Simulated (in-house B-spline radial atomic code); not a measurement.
# Zn¹⁴⁺: excited configurations

Wanted: excitation energies of Zn¹⁴⁺ as differences of total energies (ΔSCF).

The numbers are computed with in-house B-spline radial atomic code version 1 (Dirac-Hartree-Fock, average of configuration, Fermi nucleus, basis-set limit), except any that are marked as measured or tabulated.

## 1. The system

```
element       : zinc (Z = 30)
charge        : +14
electrons     : 16
configuration : [Ne] 3s2 3p4
Hamiltonian   : Dirac-Coulomb
nucleus       : Fermi, rms radius 3.928 fm
```

Outer shells as boxes (Hund's rule):

[Ne] 3s2 3p4
```
[Ne] core
3s [↑↓]
3p [↑↓][↑ ][↑ ]
```

The boxes draw the filling by Hund's rule, which heavy ions in jj coupling don't follow; these runs average over all states of the configuration.

Settings of the run:

```ini
Z = 30
electrons = 16.0
configuration = [Ne] 3s2 3p4
hamiltonian = dirac
method = hf
spin_polarised = False
nucleus = fermi
rms_radius = 3.9283
mass_number = 64
atomic_mass = 63.929141776
speed_of_light = 137.035999084
```

This reference run was done before. Its total energy is -1702.413240 hartree, and its levels are (the highest eight at most):

```tsv
orbital	occupation	energy (eV)	<r> (bohr)
1s1/2	2	-10211.0	0.05029
2s1/2	2	-1705.67	0.2231
2p1/2	2	-1553.74	0.1942
2p3/2	4	-1529.36	0.1974
3s1/2	2	-546.22	0.5917
3p1/2	1.33333	-497.13	0.5844
3p3/2	2.66667	-492.46	0.5899
```

## 2. Run with [He] 2s2 2p5 3s2 3p4 5p1

The settings differ from step 1 so:

```diff
@@ -2,3 +2,3 @@
 electrons = 16.0
-configuration = [Ne] 3s2 3p4
+configuration = [He] 2s2 2p5 3s2 3p4 5p1
 hamiltonian = dirac
```

Results of the run (chosen fields of its result record, rounded):

```text
{
  "status": "converged",
  "iterations": 8,
  "energy [hartree]": {"total": -1651.65867105, "kinetic": 1685.81423977, "nuclear": -3673.71437265, "coulomb": 384.949417052, "exact_exchange": -48.7079552181},
  "breit [hartree]": {"gaunt": 0.7693329, "retardation": -0.06667837, "frequency_dependence": -0.002365714},
  "qed [hartree]": {"self_energy": 0.5654701, "uehling": -0.05199397, "wichmann_kroll": 0.0004171399},
  "recoil [hartree]": 0.01132463,
  "total_with_corrections [hartree]": -1650.4331643,
  "orbitals [hartree, bohr; first row names the columns]": [
    ["name", "occ", "eps", "<r>"],
    ["1s1/2", 2.0, -379.79507, 0.050238],
    ["2s1/2", 2.0, -65.437424, 0.22084],
    ["2p1/2", 1.6667, -60.426751, 0.19005],
    ["2p3/2", 3.3333, -59.506845, 0.19315],
    ["3s1/2", 2.0, -21.327166, 0.57621],
    ["3p1/2", 1.3333, -19.56648, 0.56651],
    ["3p3/2", 2.6667, -19.381353, 0.57183],
    ["5p1/2", 0.33333, -5.4757073, 2.0039],
    ["5p3/2", 0.66667, -5.4495122, 2.0138]
  ],
  "sum_r [bohr^k]": {"-1": 122.4574, "1": 6.945876, "2": 7.125359},
  "energy_minus_base [hartree]": 50.7545688,
  "energy_minus_base_with_corrections [hartree]": 50.7120877
}
```

Run time: 0.61 s. Hardware: 1 thread, shared host.

energy_minus_base is the energy less that of the reference run.

## 3. Configuration [He] 2s2 2p5 3s2 3p4 7f1

The settings differ from step 2 so:

```diff
@@ -2,3 +2,3 @@
 electrons = 16.0
-configuration = [He] 2s2 2p5 3s2 3p4 5p1
+configuration = [He] 2s2 2p5 3s2 3p4 7f1
 hamiltonian = dirac
```

Results of the run:

```text
{
  "status": "converged",
  "iterations": 8,
  "energy [hartree]": {"total": -1648.5570634, "kinetic": 1682.68334983, "nuclear": -3662.79225963, "coulomb": 380.207717031, "exact_exchange": -48.6558706344},
  "breit [hartree]": {"gaunt": 0.7677974, "retardation": -0.06637885, "frequency_dependence": -0.002355868},
  "qed [hartree]": {"self_energy": 0.5655046, "uehling": -0.05199917, "wichmann_kroll": 0.0004171807},
  "recoil [hartree]": 0.01131585,
  "total_with_corrections [hartree]": -1647.33276223,
  "orbitals [hartree, bohr; first row names the columns]": [
    ["name", "occ", "eps", "<r>"],
    ["1s1/2", 2.0, -380.15368, 0.050236],
    ["2s1/2", 2.0, -65.760386, 0.22079],
    ["2p1/2", 1.6667, -60.753872, 0.19001],
    ["2p3/2", 3.3333, -59.833401, 0.19311],
    ["3s1/2", 2.0, -21.609748, 0.57573],
    ["3p1/2", 1.3333, -19.848709, 0.56615],
    ["3p3/2", 2.6667, -19.663173, 0.57145],
    ["7f5/2", 0.42857, -2.3566951, 4.3673],
    ["7f7/2", 0.57143, -2.3561724, 4.3684]
  ],
  "sum_r [bohr^k]": {"-1": 122.0934, "1": 9.300544, "2": 24.17142},
  "energy_minus_base [hartree]": 53.8561764,
  "energy_minus_base_with_corrections [hartree]": 53.8124898
}
```

Wall time 0.95 s (1 thread, shared host).

Radial density 4πr²n(r) and radial functions P(r) = rR(r):

```tsv
r (bohr)	4πr²n	2p3/2	3p3/2	7f7/2
0.00456	4.136	0.0161	0.0075	0.0000
0.00699	8.229	0.0363	0.0168	0.0000
0.0107	15.13	0.0801	0.0371	0.0000
0.0164	24.77	0.1722	0.0796	0.0000
0.0252	34.06	0.3557	0.1639	0.0000
0.0386	36.42	0.6847	0.3130	0.0001
0.0592	30.24	1.1976	0.5360	0.0007
0.0907	28.52	1.8099	0.7647	0.0030
0.139	37.02	2.2087	0.7763	0.0122
0.213	29.68	1.9646	0.2486	0.0438
0.327	12.64	1.0872	-0.7936	0.1296
0.501	13.94	0.2948	-1.4713	0.2756
0.768	6.392	0.0237	-1.0213	0.2996
1.18	0.3778	-0.0011	-0.2527	-0.1384
1.81	0.06999	-0.0001	-0.0149	-0.2626
2.77	0.2016	0.0000	-0.0001	0.4490
4.24	0.2376	0.0000	0.0000	-0.4872
6.51	0.08160	0.0000	0.0000	-0.2858
9.97	2.765e-05	0.0000	0.0000	-0.0053
15.3	7.468e-11	0.0000	0.0000	0.0000
```

On the record's full grid the radial density has clear maxima near r = 0.031, 0.14, 0.50, 2.8, 5.2 bohr.

## 4. Run with [Ne] 3s2 3p3 7f1

The settings differ from step 3 so:

```diff
@@ -2,3 +2,3 @@
 electrons = 16.0
-configuration = [He] 2s2 2p5 3s2 3p4 7f1
+configuration = [Ne] 3s2 3p3 7f1
 hamiltonian = dirac
```

Results of the run:

```text
{
  "status": "converged",
  "iterations": 8,
  "energy [hartree]": {"total": -1686.63360145, "kinetic": 1721.0724491, "nuclear": -3761.46179885, "coulomb": 407.062501803, "exact_exchange": -53.3067534996},
  "breit [hartree]": {"gaunt": 0.8107962, "retardation": -0.07154811, "frequency_dependence": -0.002635268},
  "qed [hartree]": {"self_energy": 0.5640089, "uehling": -0.05183571, "wichmann_kroll": 0.0004158905},
  "recoil [hartree]": 0.01138617,
  "total_with_corrections [hartree]": -1685.37301343,
  "orbitals [hartree, bohr; first row names the columns]": [
    ["name", "occ", "eps", "<r>"],
    ["1s1/2", 2.0, -376.98021, 0.050278],
    ["2s1/2", 2.0, -64.193262, 0.22272],
    ["2p1/2", 2.0, -58.630814, 0.19381],
    ["2p3/2", 4.0, -57.731003, 0.19703],
    ["3s1/2", 2.0, -21.081391, 0.58521],
    ["3p1/2", 1.0, -19.395674, 0.57579],
    ["3p3/2", 2.0, -19.21938, 0.5811],
    ["7f5/2", 0.42857, -2.348335, 4.385],
    ["7f7/2", 0.57143, -2.3478507, 4.3861]
  ],
  "sum_r [bohr^k]": {"-1": 125.3823, "1": 9.015716, "2": 24.09321},
  "energy_minus_base [hartree]": 15.7796384,
  "energy_minus_base_with_corrections [hartree]": 15.7722386
}
```

It took 0.9 s on 1 thread, shared host.

## 5. [Ne] 3s2 3p3 7p1

The settings differ from step 4 so:

```diff
@@ -2,3 +2,3 @@
 electrons = 16.0
-configuration = [Ne] 3s2 3p3 7f1
+configuration = [Ne] 3s2 3p3 7p1
 hamiltonian = dirac
```

Results of the run:

```text
{
  "status": "converged",
  "iterations": 8,
  "energy [hartree]": {"total": -1686.8905642, "kinetic": 1721.33958589, "nuclear": -3762.05266281, "coulomb": 407.139157067, "exact_exchange": -53.3166443484},
  "breit [hartree]": {"gaunt": 0.8113265, "retardation": -0.07164888, "frequency_dependence": -0.002638679},
  "qed [hartree]": {"self_energy": 0.5640056, "uehling": -0.05183464, "wichmann_kroll": 0.0004158822},
  "recoil [hartree]": 0.0113824,
  "total_with_corrections [hartree]": -1685.62955601,
  "orbitals [hartree, bohr; first row names the columns]": [
    ["name", "occ", "eps", "<r>"],
    ["1s1/2", 2.0, -376.96279, 0.050278],
    ["2s1/2", 2.0, -64.188442, 0.22274],
    ["2p1/2", 2.0, -58.624549, 0.19382],
    ["2p3/2", 4.0, -57.724933, 0.19704],
    ["3s1/2", 2.0, -21.084226, 0.5852],
    ["3p1/2", 1.0, -19.398626, 0.5757],
    ["3p3/2", 2.0, -19.222326, 0.58101],
    ["7p1/2", 0.33333, -2.6107672, 4.2521],
    ["7p3/2", 0.66667, -2.602172, 4.2664]
  ],
  "sum_r [bohr^k]": {"-1": 125.402, "1": 8.891581, "2": 22.63207},
  "energy_minus_base [hartree]": 15.5226756,
  "energy_minus_base_with_corrections [hartree]": 15.515696
}
```

Run time: 0.61 s. Hardware: 1 thread, shared host.

## 6. Configuration [Ne] 3s1 3p4 6p1

The settings differ from step 5 so:

```diff
@@ -2,3 +2,3 @@
 electrons = 16.0
-configuration = [Ne] 3s2 3p3 7p1
+configuration = [Ne] 3s1 3p4 6p1
 hamiltonian = dirac
```

Results of the run:

```text
{
  "status": "converged",
  "iterations": 8,
  "energy [hartree]": {"total": -1685.99435324, "kinetic": 1720.11933568, "nuclear": -3762.29022511, "coulomb": 408.682966648, "exact_exchange": -52.5064304597},
  "breit [hartree]": {"gaunt": 0.8141813, "retardation": -0.07278382, "frequency_dependence": -0.002734841},
  "qed [hartree]": {"self_energy": 0.5585466, "uehling": -0.05135624, "wichmann_kroll": 0.000412065},
  "recoil [hartree]": 0.01128695,
  "total_with_corrections [hartree]": -1684.73680127,
  "orbitals [hartree, bohr; first row names the columns]": [
    ["name", "occ", "eps", "<r>"],
    ["1s1/2", 2.0, -376.76516, 0.050285],
    ["2s1/2", 2.0, -63.992379, 0.22324],
    ["2p1/2", 2.0, -58.481058, 0.19386],
    ["2p3/2", 4.0, -57.58201, 0.19709],
    ["3s1/2", 1.0, -21.143274, 0.58435],
    ["3p1/2", 1.3333, -19.178448, 0.57652],
    ["3p3/2", 2.6667, -19.001059, 0.58192],
    ["6p1/2", 0.33333, -3.6380002, 3.0374],
    ["6p3/2", 0.66667, -3.623826, 3.0496]
  ],
  "sum_r [bohr^k]": {"-1": 125.41, "1": 7.673454, "2": 12.72242},
  "energy_minus_base [hartree]": 16.4188866,
  "energy_minus_base_with_corrections [hartree]": 16.4084507
}
```

Wall time 0.62 s (1 thread, shared host).

## 7. The excitation energies

| net move | configuration | energy above the reference (eV) | with Breit, QED, recoil (eV) | largest <r> (bohr) |
| --- | --- | --- | --- | --- |
| 3p → 7p | [Ne] 3s2 3p3 7p1 | 422.39 | 422.20 | 4.27 |
| 3p → 7f | [Ne] 3s2 3p3 7f1 | 429.39 | 429.18 | 4.39 |
| 3s → 6p | [Ne] 3s1 3p4 6p1 | 446.78 | 446.50 | 3.05 |
| 2p → 5p | [He] 2s2 2p5 3s2 3p4 5p1 | 1381.10 | 1379.95 | 2.01 |
| 2p → 7f | [He] 2s2 2p5 3s2 3p4 7f1 | 1465.50 | 1464.31 | 4.37 |

Quantum defects of the promoted electron, δ = n − ζ/√(−2ε) with ζ = 15 and ε its orbital energy in hartree:

| promotion | δ |
| --- | --- |
| 3p → 7p | 0.428 |
| 3p → 7f | 0.078 |
| 3s → 6p | 0.432 |
| 2p → 5p | 0.460 |
| 2p → 7f | 0.090 |

What this shows: At the bottom stands 3p → 7p (422.39 eV), at the top 2p → 7f (1465.50 eV). Koopmans' estimate of the ionisation threshold is 492.46 eV; 2 configurations exceed it by over 2 % and could autoionise. Two partly filled shells share a symmetry and can mix in the average, which may lower the energy, for: 3p → 7p; 3s → 6p; 2p → 5p; 2p → 7f. These are averages over configurations, without correlation, not spectroscopic levels.
